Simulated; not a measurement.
CH7AlOSSi, SMILES [AlH2][O]CS[SiH3]: vertical energies of changing the electron count, run with an electronic-structure code through its Python package.

Script `ip.py`:
```python
'''Vertical ionisation energy and electron affinity of CH7AlOSSi.'''

import dft as az


def energy(molecule, charge=0, unpaired=0):
    calc = molecule.calculation().basis(gaussian='def2-SVPD').correlation('mp2')
    if charge:
        calc = calc.charge(charge)
    if unpaired:
        calc = calc.spin('collinear', total=unpaired)
    report = calc.run(threads=1, pin='off').report
    if report['published_state_doubts']:
        print('  doubts:', report['published_state_doubts'])
    return report['free_energy_ev']

GEOMETRY = '''
Al   -1.07860    2.42420    1.19570
O    -1.44910    0.65000    0.97700
C    -0.43510    0.06850    0.22880
S    -0.67680   -1.69930    0.05920
Si    1.03790   -2.12370   -1.08540
H    -0.29320    3.01030    2.43870
H    -1.63740    3.50350    0.09440
H    -0.30180    0.53410   -0.78120
H     0.57080    0.19860    0.82210
H     1.02880   -1.32090   -2.28180
H     2.20660   -1.76180   -0.24500
H     1.10500   -3.53870   -1.38850
'''

system = az.Crystal.molecule()
for line in GEOMETRY.strip().splitlines():
    symbol, *xyz = line.split()
    system = system.atom(symbol, [float(v) for v in xyz])

# total-energy differences at one geometry
parent = energy(system, 0, 0)
cation = energy(system, 1, 1)
print(f'E(N)   = {parent:.5f} eV')
print(f'E(N-1) = {cation:.5f} eV  (1 unpaired)')
print(f'vertical ionisation energy {cation - parent:.3f} eV')
anion = energy(system, -1, 1)
print(f'E(N+1) = {anion:.5f} eV  (1 unpaired)')
print(f'vertical electron affinity {parent - anion:.3f} eV' + ('' if anion < parent else ' (unbound in this basis)'))
print(f'fundamental gap IP - EA = {cation + anion - 2 * parent:.3f} eV')
```

What does it cost to change the electron count at this fixed geometry?

At this unrelaxed geometry removing an electron costs 9.07 eV and an added one is unbound in this basis (by 0.03 eV).

The output:

`python ip.py` gives:
```text
E(N)   = -28449.36492 eV
E(N-1) = -28440.29385 eV  (1 unpaired)
vertical ionisation energy 9.071 eV
E(N+1) = -28449.33371 eV  (1 unpaired)
vertical electron affinity -0.031 eV (unbound in this basis)
fundamental gap IP - EA = 9.102 eV
```

Caveats:
- These settings explore the input space; basis and method may be short of convergence.
- The geometry is a force-field or estimated start, not a minimum of this method, and the basis set is short of its limit. All parts are taken at fixed geometry, without zero-point energy. At an unrelaxed start these energies can be a whole eV from those at the minimum, and a small affinity can change sign.
- A negative electron affinity means that the anion is unbound here; its size hangs on the basis and tends to about zero as the basis grows, and so does its part in any gap built on it.
- The whole script took 58 s on 1 thread of Arm Neoverse V1, with other jobs on the host, peak memory 0.65 GiB.
